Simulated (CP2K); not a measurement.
# C3H8BS− (SMILES C=C[BH2-]SC): PM3

What is the vertical electron affinity of C3H8BS− at PM3? Input form: an ASE script.

Program for the calculation: CP2K 2026.2.

1 further run of the same task is left out (set aside as unsound or not needed).

**1. The structure to begin with**

C3H8BS− has 13 atoms, charge -1, and is taken as a singlet. As SMILES, `C=C[BH2-]SC`. The coordinates come from a GFN2-xTB relaxation. This is one conformer, not always the lowest.

Bond lengths: C1–C2 1.324 Å, C2–B3 1.598 Å, B3–S4 1.980 Å, S4–C5 1.817 Å, C1–H6 1.082 Å, C1–H7 1.089 Å, C2–H8 1.091 Å, B3–H9 1.208 Å, B3–H10 1.213 Å, C5–H11 1.089 Å, C5–H12 1.089 Å, C5–H13 1.088 Å. Some angles: C1–C2–B3 126.7°, C2–B3–S4 107.7°, B3–S4–C5 97.1°, C1–C2–H8 116.5°, B3–C2–H8 116.8°, C2–C1–H6 121.2°, C2–C1–H7 124.0°, C2–B3–H9 113.9°, C2–B3–H10 111.1°, S4–B3–H9 106.4°.

**2. Energy and forces at PM3**

File molecule.xyz:

```xyz
13

C     -1.231970     2.248240     0.945520
C     -1.054340     0.936060     0.938070
B     -0.348700     0.073770    -0.207090
S      0.967940    -1.120810     0.665480
C      1.561830    -1.940900    -0.842650
H     -0.872390     2.867690     0.134730
H     -1.738330     2.788780     1.743350
H     -1.445030     0.387030     1.795720
H      0.268420     0.735000    -1.007660
H     -1.142190    -0.669930    -0.745060
H      2.002400    -1.199610    -1.508050
H      0.724540    -2.422210    -1.345910
H      2.307830    -2.683120    -0.566440
```

File job.py:

```python
import numpy as np
from ase.io import read
from ase.calculators.cp2k import CP2K

atoms = read("molecule.xyz")
atoms.set_cell([16.0, 17.6, 15.3])
atoms.center()
template = """
&FORCE_EVAL
  METHOD Quickstep
  &DFT
    CHARGE -1
    &QS
      METHOD PM3
      EPS_DEFAULT 1.0E-10
      &SE
        &COULOMB
          CUTOFF [angstrom] 50
          RC_RANGE [angstrom] 0
        &END COULOMB
        &EXCHANGE
          CUTOFF [angstrom] 50
          RC_RANGE [angstrom] 0
        &END EXCHANGE
      &END SE
    &END QS
    &POISSON
      PERIODIC NONE
      POISSON_SOLVER ANALYTIC
    &END POISSON
    &SCF
      SCF_GUESS ATOMIC
      EPS_SCF 1.0E-07
      MAX_SCF 100
      ADDED_MOS 8
      &DIAGONALIZATION
        ALGORITHM STANDARD
      &END DIAGONALIZATION
      &MIXING
        METHOD DIRECT_P_MIXING
        ALPHA 0.4
      &END MIXING
    &END SCF
    &PRINT
      &MOMENTS
        PERIODIC F
        REFERENCE COM
        MAX_MOMENT 1
      &END MOMENTS
      &MO ON
        ENERGIES T
        OCCUPATION_NUMBERS T
        NDIGITS 6
        &EACH
          QS_SCF 0
        &END EACH
        ADD_LAST NUMERIC
      &END MO
      &HIRSHFELD OFF
      &END HIRSHFELD
    &END PRINT
  &END DFT
  &SUBSYS
  &END SUBSYS
&END FORCE_EVAL
"""
calculator = CP2K(command="cp2k.psmp -s", label="mol", inp=template, basis_set=None, basis_set_file=None, potential_file=None, pseudo_potential=None, xc=None, cutoff=None, max_scf=None, charge=None, uks=False,
            force_eval_method=None, print_level="LOW", poisson_solver=None, stress_tensor=False)
atoms.calc = calculator
print("E / eV:", round(atoms.get_potential_energy(), 6))
forces = atoms.get_forces()
print(np.array2string(forces, precision=5, suppress_small=True))
print("largest force / (eV/A): %.4f" % np.linalg.norm(forces, axis=1).max())
```

Run with:

```bash
$ OMP_NUM_THREADS=1 python job.py
```

Log:

```text
E / eV: -724.201866
[[ 0.09051  0.04674 -0.2297 ]
 [ 0.08374 -0.41637 -0.45649]
 [ 0.50569 -0.33076  1.51487]
 [-0.61003  0.56081 -0.57284]
 [-0.23268  0.34601  0.7072 ]
 [-0.01123  0.14751 -0.03369]
 [ 0.07759 -0.02597 -0.07312]
 [ 0.09034 -0.29462 -0.04497]
 [-0.38031 -0.12984 -0.05107]
 [ 0.12992  0.45743 -0.13715]
 [ 0.11581 -0.05196 -0.24882]
 [ 0.0114  -0.15542 -0.24008]
 [ 0.12924 -0.15356 -0.13415]]
largest force / (eV/A): 1.6309
```

mol.out:

```text
CP2K| version string:                                       CP2K version 2026.2
 CP2K| Input file name                                                   mol.inp

 GLOBAL| Basis set file name                                           BASIS_SET
 GLOBAL| Potential file name                                           POTENTIAL
 GLOBAL| Coordinate file name                                      __STD_INPUT__
 GLOBAL| Method name                                                        CP2K
 GLOBAL| Project name                                                        mol
 GLOBAL| Run type                                                   ENERGY_FORCE
 GLOBAL| FFT library                                                       FFTW3
 GLOBAL| Diagonalization library                                       ScaLAPACK
 GLOBAL| Global print level                                                  LOW
 GLOBAL| Total number of message passing processes                             1
 GLOBAL| Number of threads for this process                                    1
 GLOBAL| CPU model name                                 Intel(R) Xeon(R) 6975P-C

 GENERATE|  Preliminary Number of Bonds generated:                             0
 GENERATE|  Achieved consistency in connectivity generation.

[... 3 lines left out ...]
 *** WARNING in qs_kind_types.F:2264 :: Information provided in the input ***
[... 5 lines left out ...]
 *** WARNING in qs_kind_types.F:2264 :: Information provided in the input ***
[... 79 lines left out ...]
  *** SCF run converged in    21 steps ***
[... 9 lines left out ...]
  Heat of formation [kcal/mol]:                               -29.78882286507089
[... 14 lines left out ...]
 SE_DIPOLE| Moment [a.u.]          -0.22299399       0.27100549       0.21068729
[... 1 line left out ...]
 SE_DIPOLE| Derivative [a.u.]       0.00000000       0.00000000       0.00000000
[... 27 lines left out ...]
 -------------------------------------------------------------------------------
```

Wall time 1.3 s (1 thread of Intel Xeon 6975P-C (Granite Rapids), shared host); peak memory 0.18 GiB.

**3. Doublet [C3H8BS]2−**

molecule.xyz is that of step 2.

File cp2k_ase.py:

```python
import numpy as np
from ase.io import read
from ase.calculators.cp2k import CP2K

atoms = read("molecule.xyz")
atoms.set_cell([16.0, 17.6, 15.3])
atoms.center()
template = """
&FORCE_EVAL
  METHOD QUICKSTEP
  &DFT
    CHARGE -2
    MULTIPLICITY 2
    UKS T
    &QS
      METHOD PM3
      EPS_DEFAULT 1.0E-10
      &SE
        &COULOMB
          CUTOFF [angstrom] 50
          RC_RANGE [angstrom] 0
        &END COULOMB
        &EXCHANGE
          CUTOFF [angstrom] 50
          RC_RANGE [angstrom] 0
        &END EXCHANGE
      &END SE
    &END QS
    &POISSON
      PERIODIC NONE
      POISSON_SOLVER ANALYTIC
    &END POISSON
    &SCF
      SCF_GUESS ATOMIC
      EPS_SCF 1.0E-07
      MAX_SCF 50
      &OT
        MINIMIZER DIIS
        PRECONDITIONER FULL_SINGLE_INVERSE
      &END OT
      &OUTER_SCF
        EPS_SCF 1.0E-07
        MAX_SCF 8
      &END OUTER_SCF
    &END SCF
    &PRINT
      &MOMENTS
        PERIODIC F
        REFERENCE COM
        MAX_MOMENT 1
      &END MOMENTS
      &MO_CUBES
        NLUMO 1
        NHOMO -1
        WRITE_CUBE F
      &END MO_CUBES
      &HIRSHFELD OFF
      &END HIRSHFELD
    &END PRINT
  &END DFT
  &SUBSYS
  &END SUBSYS
&END FORCE_EVAL
"""
calc = CP2K(command="cp2k.psmp -s", label="mol", inp=template, basis_set=None, basis_set_file=None, potential_file=None, pseudo_potential=None, xc=None, cutoff=None, max_scf=None, charge=None, uks=False,
            force_eval_method=None, print_level="LOW", poisson_solver=None, stress_tensor=False)
atoms.calc = calc
e = atoms.get_potential_energy()
f = atoms.get_forces()
print(f"energy = {e:.6f} eV")
print("forces (eV/angstrom):")
for s, v in zip(atoms.get_chemical_symbols(), f):
    print(f"{s:2s} {v[0]:10.5f} {v[1]:10.5f} {v[2]:10.5f}")
```

Run with:

```bash
$ OMP_NUM_THREADS=1 python cp2k_ase.py
```

Log:

```text
energy = -718.854577 eV
forces (eV/angstrom):
C    -0.12617    0.69058   -0.06562
C     0.26720   -1.02042   -0.77243
B     0.61007   -0.38319    1.99746
S    -1.46501    1.52148    0.08925
C     0.48448   -0.52175   -0.23690
H    -0.00965    0.13142    0.00130
H     0.08874    0.04550   -0.03834
H     0.03037   -0.23033    0.02023
H    -0.33202   -0.05282   -0.09102
H     0.04213    0.36003   -0.13575
H     0.12250   -0.08314   -0.24181
H     0.04463   -0.16284   -0.23216
H     0.24274   -0.29452   -0.29421
```

mol.out:

```text
CP2K| version string:                                       CP2K version 2026.2
 CP2K| Input file name                                                   mol.inp

 GLOBAL| Basis set file name                                           BASIS_SET
 GLOBAL| Potential file name                                           POTENTIAL
 GLOBAL| Coordinate file name                                      __STD_INPUT__
 GLOBAL| Method name                                                        CP2K
 GLOBAL| Project name                                                        mol
 GLOBAL| Run type                                                   ENERGY_FORCE
 GLOBAL| FFT library                                                       FFTW3
 GLOBAL| Diagonalization library                                       ScaLAPACK
 GLOBAL| Global print level                                                  LOW
 GLOBAL| Total number of message passing processes                             1
 GLOBAL| Number of threads for this process                                    1
 GLOBAL| CPU model name                                 Intel(R) Xeon(R) 6975P-C

 GENERATE|  Preliminary Number of Bonds generated:                             0
 GENERATE|  Achieved consistency in connectivity generation.

[... 3 lines left out ...]
 *** WARNING in qs_kind_types.F:2264 :: Information provided in the input ***
[... 83 lines left out ...]
  Step     Update method      Time    Convergence         Total energy    Change
[... 19 lines left out ...]
  outer SCF iter =    1 RMS gradient =   0.81E-03 energy =        -26.4063952332
[... 31 lines left out ...]
  Heat of formation [kcal/mol]:                                93.52261916781852
[... 23 lines left out ...]
  *** SCF run converged in    10 steps ***
[... 11 lines left out ...]
  outer SCF iter =    3 RMS gradient =   0.75E-07 energy =        -26.4174207543
[... 3 lines left out ...]
 SE_DIPOLE| Moment [a.u.]           0.75081704      -0.87719919      -0.46837894
[... 3 lines left out ...]
 *** WARNING in qs_scf_post_se.F:140 :: Printing of MO cube files not ***
[... 28 lines left out ...]
 -------------------------------------------------------------------------------
```

It took 2.5 s on 1 thread of Intel Xeon 6975P-C (Granite Rapids), shared host; peak memory 0.18 GiB.

**4. Outcome**

At PM3:

| quantity | value |
| --- | --- |
| singlet C3H8BS−: total energy | -26.61393 Eh |
| singlet C3H8BS−: HOMO energy | -3.49 eV |
| singlet C3H8BS−: LUMO energy | 5.74 eV |
| singlet C3H8BS−: HOMO–LUMO gap | 9.22 eV |
| singlet C3H8BS−: heat of formation | -29.8 kcal/mol |
| doublet [C3H8BS]2−: total energy | -26.41742 Eh |
| doublet [C3H8BS]2−: heat of formation | 93.5 kcal/mol |
| vertical electron affinity (to the doublet dianion) | -5.347 eV |

In words: The dianion lies 5.35 eV (516 kJ/mol) above the anion: the electron isn't bound at this level.
